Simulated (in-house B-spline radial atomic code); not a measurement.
# Mg²⁺: excited configurations

Aim: the energies of several excited configurations of Mg²⁺ above a reference configuration, each from its own self-consistent run.

The numbers are computed with in-house B-spline radial atomic code version 1 (scalar-relativistic (spin-free one-electron X2C) M06-2X, spin-polarised, spherical density, exact exchange averaged over the configuration, Fermi nucleus, basis-set limit), except any that are marked as measured or tabulated.

## (1) Starting point

* element: magnesium (Z = 12)
* charge: +2
* electrons: 10
* configuration: [He] 2s2 2p6
* Hamiltonian: scalar-relativistic (X2C)
* nucleus: Fermi, rms radius 3.057 fm

The outer shells:

[He] 2s2 2p6
```
[He] core
2s [↑↓]
2p [↑↓][↑↓][↑↓]
```

Where spins are not typed, each open shell is filled with up spins first.

## (2) Reference run

Settings, as recorded:

```ini
Z = 12
electrons = 10.0
configuration = [He] 2s2 2p6
hamiltonian = x2c
method = m062x
spin_polarised = True
nucleus = fermi
rms_radius = 3.057
mass_number = 24
atomic_mass = 23.985041689
speed_of_light = 137.035999084
exact_exchange = averaged over the configuration
```

The run is started by

```bash
> python run_scf.py task.json out
```

The settings of every run stand in task.json; they run in order.

Results of the run (chosen fields of its result record, rounded):

```text
{
  "status": "converged",
  "warnings": ["states collapsed into the nucleus by a negative tau potential were left out of the aufbau"],
  "scf [iteration, energy, orbital gradient]": [
    [1, -199.532548877, 0.0373],
    [2, -199.537229053, 0.00165],
    [3, -199.537250533, 0.000798],
    [4, -199.537252879, 0.000434],
    [5, -199.537253458, 4.19e-05],
    [6, -199.53725347, 1.98e-05],
    [7, -199.537253476, 1e-06],
    [8, -199.537253476, 2.95e-07],
    [9, -199.537253476, 5.87e-07],
    [10, -199.537253476, 2.77e-07],
    [11, -199.537253476, 2.52e-07],
    [12, -199.537253475, 1.67e-07]
  ],
  "energy [hartree]": {"total": -199.537253475, "kinetic": 199.841755635, "nuclear": -471.294638337, "coulomb": 88.0117472265, "exact_exchange": -8.47125665157, "xc": -7.6248613471},
  "orbitals [hartree, bohr; up spins, the down spins are equal]": [
    ["name", "occ", "eps", "<r>", "<r^2>", "<1/r>", "r_max"],
    ["1s up", 1.0, -48.382176, 0.13035, 0.022906, 11.674, 0.084747],
    ["2s up", 1.0, -4.0652283, 0.69439, 0.57928, 2.107, 0.54485],
    ["2p up", 3.0, -2.7469828, 0.68185, 0.59307, 1.9655, 0.47694]
  ],
  "sum_r [bohr^k]": {"-1": 39.35461, "1": 5.740603, "2": 4.762792}
}
```

Wall time 0.57 s (1 thread, shared host).

Meta-GGA runs start from a PBE run whose iterations are not counted.

## (3) [He] 2s1 2p6 3s1

Settings: those of step 2 with these lines changed.

```diff
@@ -2,3 +2,3 @@
 electrons = 10.0
-configuration = [He] 2s2 2p6
+configuration = [He] 2s1 2p6 3s1
 hamiltonian = x2c
```

Results of the run:

```text
{
  "status": "converged",
  "warnings": ["states collapsed into the nucleus by a negative tau potential were left out of the aufbau"],
  "scf [iteration, energy, orbital gradient]": [
    [1, -196.276271969, 0.0384],
    [2, -196.28071151, 0.00639],
    [3, -196.280750544, 0.00266],
    [4, -196.280758117, 0.00122],
    [5, -196.280761065, 0.000167],
    [6, -196.280761228, 8.08e-05],
    [7, -196.28076124, 4.46e-06],
    [8, -196.280761241, 1.02e-06],
    [9, -196.28076124, 2.66e-07],
    [10, -196.28076124, 1.42e-07]
  ],
  "energy [hartree]": {"total": -196.28076124, "kinetic": 196.597840405, "nuclear": -459.423406703, "coulomb": 81.8141623675, "exact_exchange": -7.94607995048, "xc": -7.32327735953},
  "orbitals [hartree, bohr; first row names the columns]": [
    ["name", "occ", "eps", "<r>"],
    ["1s up", 1.0, -49.217034, 0.13029],
    ["1s down", 1.0, -49.109431, 0.1305],
    ["2s up", 1.0, -4.6950678, 0.67025],
    ["2p up", 3.0, -3.3808266, 0.64428],
    ["2p down", 3.0, -3.2435032, 0.65203],
    ["3s up", 1.0, -0.94772571, 2.2844]
  ],
  "sum_r [bohr^k]": {"-1": 38.36337, "1": 7.104329, "2": 9.69035},
  "energy_minus_base [hartree]": 3.25649223
}
```

It took 0.36 s on 1 thread, shared host.

energy_minus_base is the energy less that of the reference run.

## (4) Run with [He] 2s2 2p5 3s1

Settings: those of step 3 with these lines changed.

```diff
@@ -2,3 +2,3 @@
 electrons = 10.0
-configuration = [He] 2s1 2p6 3s1
+configuration = [He] 2s2 2p5 3s1
 hamiltonian = x2c
```

Results of the run:

```text
{
  "status": "converged",
  "warnings": ["states collapsed into the nucleus by a negative tau potential were left out of the aufbau"],
  "scf [iteration, energy, orbital gradient]": [
    [1, -197.619627655, 0.0456],
    [2, -197.62473283, 0.00655],
    [3, -197.624770981, 0.00271],
    [4, -197.624777955, 0.00124],
    [5, -197.624780478, 0.000172],
    [6, -197.624780585, 8.03e-05],
    [7, -197.624780595, 3.61e-06],
    [8, -197.624780595, 6.88e-07],
    [9, -197.624780595, 4.87e-07],
    [10, -197.624780595, 2.64e-07],
    [11, -197.624780595, 1.01e-07]
  ],
  "energy [hartree]": {"total": -197.624780595, "kinetic": 197.970562615, "nuclear": -461.721534102, "coulomb": 81.2079447801, "exact_exchange": -7.75637717893, "xc": -7.32537670885},
  "orbitals [hartree, bohr; first row names the columns]": [
    ["name", "occ", "eps", "<r>"],
    ["1s up", 1.0, -49.261706, 0.13041],
    ["1s down", 1.0, -49.182506, 0.13008],
    ["2s up", 1.0, -4.7088196, 0.66836],
    ["2s down", 1.0, -4.5397341, 0.67687],
    ["2p up", 3.0, -3.4105711, 0.63966],
    ["2p down", 2.0, -3.3047578, 0.64993],
    ["3s up", 1.0, -0.9479916, 2.2833]
  ],
  "sum_r [bohr^k]": {"-1": 38.55745, "1": 7.107844, "2": 9.661885},
  "energy_minus_base [hartree]": 1.91247288
}
```

Run time: 0.43 s. Hardware: 1 thread, shared host.

## (5) Configuration [He] 2s2 2p5 3p1

Settings: those of step 4 with these lines changed.

```diff
@@ -2,3 +2,3 @@
 electrons = 10.0
-configuration = [He] 2s2 2p5 3s1
+configuration = [He] 2s2 2p5 3p1
 hamiltonian = x2c
```

Results of the run:

```text
{
  "status": "converged",
  "warnings": ["states collapsed into the nucleus by a negative tau potential were left out of the aufbau"],
  "scf [iteration, energy, orbital gradient]": [
    [1, -197.404717541, 0.0456],
    [2, -197.410110331, 0.00241],
    [3, -197.410158959, 0.00139],
    [4, -197.410175913, 0.000871],
    [5, -197.410185834, 0.000274],
    [6, -197.410186563, 3.29e-05],
    [7, -197.410186571, 7.25e-06],
    [8, -197.410186576, 1.94e-06],
    [9, -197.410186576, 1.7e-06],
    [10, -197.410186576, 2.84e-06],
    [11, -197.410186575, 2.31e-06],
    [12, -197.410186576, 2.49e-06],
    [13, -197.410186576, 2.79e-07],
    [14, -197.410186576, 1.46e-06],
    [15, -197.410186576, 1.56e-06],
    [16, -197.410186575, 1.45e-06],
    [17, -197.410186576, 1.37e-06],
    [18, -197.410186504, 1.07e-06],
    [19, -197.410186573, 1.16e-06],
    [20, -197.410186575, 1.25e-06],
    [21, -197.410186576, 8.44e-07],
    [22, -197.410186576, 3.55e-07],
    [23, -197.410186565, 4.52e-07],
    [24, -197.410186576, 1.12e-07]
  ],
  "energy [hartree]": {"total": -197.410186576, "kinetic": 197.756330673, "nuclear": -460.877253378, "coulomb": 80.6641806778, "exact_exchange": -7.64075307157, "xc": -7.31269147791},
  "orbitals [hartree, bohr; first row names the columns]": [
    ["name", "occ", "eps", "<r>"],
    ["1s up", 1.0, -49.307392, 0.13045],
    ["1s down", 1.0, -49.23012, 0.13007],
    ["2s up", 1.0, -4.7442089, 0.67006],
    ["2s down", 1.0, -4.5874872, 0.67663],
    ["2p up", 3.0, -3.4605981, 0.63804],
    ["2p down", 2.0, -3.3513078, 0.64944],
    ["3p up", 1.0, -0.74850327, 2.576]
  ],
  "sum_r [bohr^k]": {"-1": 38.48684, "1": 7.396262, "2": 11.29732},
  "energy_minus_base [hartree]": 2.1270669
}
```

Run time: 0.91 s. Hardware: 1 thread, shared host.

Radial density 4πr²n(r) and radial functions P(r) = rR(r):

| r (bohr) | 4πr²n | 2p down | 3p up |
| --- | --- | --- | --- |
| 0.00864 | 0.8820 | 0.0041 | 0.0012 |
| 0.0125 | 1.662 | 0.0083 | 0.0024 |
| 0.0180 | 2.991 | 0.0164 | 0.0048 |
| 0.0259 | 5.079 | 0.0323 | 0.0094 |
| 0.0373 | 7.962 | 0.0625 | 0.0182 |
| 0.0538 | 11.13 | 0.1178 | 0.0343 |
| 0.0776 | 13.20 | 0.2138 | 0.0621 |
| 0.112 | 12.54 | 0.3685 | 0.1066 |
| 0.161 | 9.457 | 0.5875 | 0.1686 |
| 0.233 | 7.172 | 0.8577 | 0.2410 |
| 0.335 | 8.565 | 1.0992 | 0.2927 |
| 0.483 | 10.38 | 1.1899 | 0.2721 |
| 0.697 | 8.054 | 1.0379 | 0.1286 |
| 1.00 | 3.483 | 0.6970 | -0.1348 |
| 1.45 | 0.8578 | 0.3201 | -0.4586 |
| 2.09 | 0.5093 | 0.0885 | -0.6838 |
| 3.01 | 0.3374 | 0.0098 | -0.5804 |
| 4.34 | 0.06921 | 0.0003 | -0.2631 |
| 6.25 | 0.003570 | 0.0001 | -0.0597 |
| 9.02 | 2.267e-05 | 0.0000 | -0.0048 |

Clear maxima of the radial density (full grid of the record): 0.093, 0.48 bohr.

X-ray form factor of the spherical density:

| sinθ/λ (1/Å) | f (electrons) |
| --- | --- |
| 0 | 10.000 |
| 0.1 | 9.297 |
| 0.2 | 8.057 |
| 0.3 | 6.941 |
| 0.4 | 5.873 |
| 0.6 | 3.975 |
| 0.8 | 2.726 |
| 1 | 2.036 |
| 1.4 | 1.467 |
| 1.8 | 1.220 |
| 2.5 | 0.894 |
| 4 | 0.403 |
| 6 | 0.143 |

## (6) [He] 2s1 2p6 3d1

Settings: those of step 5 with these lines changed.

```diff
@@ -2,3 +2,3 @@
 electrons = 10.0
-configuration = [He] 2s2 2p5 3p1
+configuration = [He] 2s1 2p6 3d1
 hamiltonian = x2c
```

Results of the run:

```text
{
  "status": "converged",
  "warnings": ["states collapsed into the nucleus by a negative tau potential were left out of the aufbau"],
  "scf [iteration, energy, orbital gradient]": [
    [1, -195.810006015, 0.0383],
    [2, -195.820681007, 0.00493],
    [3, -195.821012051, 0.00308],
    [4, -195.821136346, 0.00192],
    [5, -195.82121912, 0.000476],
    [6, -195.821230589, 7.77e-05],
    [7, -195.821231316, 2.58e-05],
    [8, -195.821231416, 5.65e-06],
    [9, -195.821231425, 3.01e-06],
    [10, -195.821231426, 5.4e-07],
    [11, -195.821231426, 1.31e-07]
  ],
  "energy [hartree]": {"total": -195.821231426, "kinetic": 196.127054408, "nuclear": -457.148731049, "coulomb": 80.3207398644, "exact_exchange": -7.82020387951, "xc": -7.30009076917},
  "orbitals [hartree, bohr; first row names the columns]": [
    ["name", "occ", "eps", "<r>"],
    ["1s up", 1.0, -49.377356, 0.1303],
    ["1s down", 1.0, -49.27758, 0.13049],
    ["2s up", 1.0, -4.8271257, 0.67037],
    ["2p up", 3.0, -3.5242054, 0.63989],
    ["2p down", 3.0, -3.3907408, 0.64849],
    ["3d up", 1.0, -0.50756412, 3.3245]
  ],
  "sum_r [bohr^k]": {"-1": 38.17358, "1": 8.120829, "2": 16.16719},
  "energy_minus_base [hartree]": 3.71602205
}
```

Wall time 0.5 s (1 thread, shared host).

## (7) Run with [He] 2s1 2p6 3p1

Settings: those of step 6 with these lines changed.

```diff
@@ -2,3 +2,3 @@
 electrons = 10.0
-configuration = [He] 2s1 2p6 3d1
+configuration = [He] 2s1 2p6 3p1
 hamiltonian = x2c
```

Results of the run:

```text
{
  "status": "converged",
  "warnings": ["states collapsed into the nucleus by a negative tau potential were left out of the aufbau"],
  "scf [iteration, energy, orbital gradient]": [
    [1, -196.06013868, 0.0384],
    [2, -196.064811058, 0.00216],
    [3, -196.064858902, 0.00132],
    [4, -196.064875565, 0.000838],
    [5, -196.064885336, 0.000264],
    [6, -196.064886051, 2.78e-05],
    [7, -196.064886062, 7.32e-06],
    [8, -196.064886062, 8.47e-07],
    [9, -196.064886047, 7.16e-07],
    [10, -196.064886059, 3.63e-07],
    [11, -196.064886058, 3.68e-07],
    [12, -196.064886062, 2.38e-07]
  ],
  "energy [hartree]": {"total": -196.064886062, "kinetic": 196.382466465, "nuclear": -458.576059379, "coulomb": 81.2697189717, "exact_exchange": -7.83060229208, "xc": -7.31040982733},
  "orbitals [hartree, bohr; first row names the columns]": [
    ["name", "occ", "eps", "<r>"],
    ["1s up", 1.0, -49.262894, 0.13033],
    ["1s down", 1.0, -49.157259, 0.13048],
    ["2s up", 1.0, -4.7306753, 0.67199],
    ["2p up", 3.0, -3.4310883, 0.64267],
    ["2p down", 3.0, -3.2902446, 0.65161],
    ["3p up", 1.0, -0.74729611, 2.5798]
  ],
  "sum_r [bohr^k]": {"-1": 38.29251, "1": 7.395455, "2": 11.3434},
  "energy_minus_base [hartree]": 3.47236741
}
```

It took 0.48 s on 1 thread, shared host.

## (8) All configurations in order

| net move | configuration | 2|M_S|+1 | energy above the reference (eV) | largest <r> (bohr) |
| --- | --- | --- | --- | --- |
| 2p → 3s | [He] 2s2 2p5 3s1 | 3 | 52.041 | 2.28 |
| 2p → 3p | [He] 2s2 2p5 3p1 | 3 | 57.880 | 2.58 |
| 2s → 3s | [He] 2s1 2p6 3s1 | 3 | 88.614 | 2.28 |
| 2s → 3p | [He] 2s1 2p6 3p1 | 3 | 94.488 | 2.58 |
| 2s → 3d | [He] 2s1 2p6 3d1 | 3 | 101.12 | 3.32 |

The energies run from 52.041 eV (2p → 3s) to 101.12 eV (2s → 3d). The reference has 2|M_S|+1 = 1; 5 of the configurations differ from it in spin. These are spherical averages at the typed spins, not spectroscopic levels.

Members of this set that are not shown: 1 did not converge.
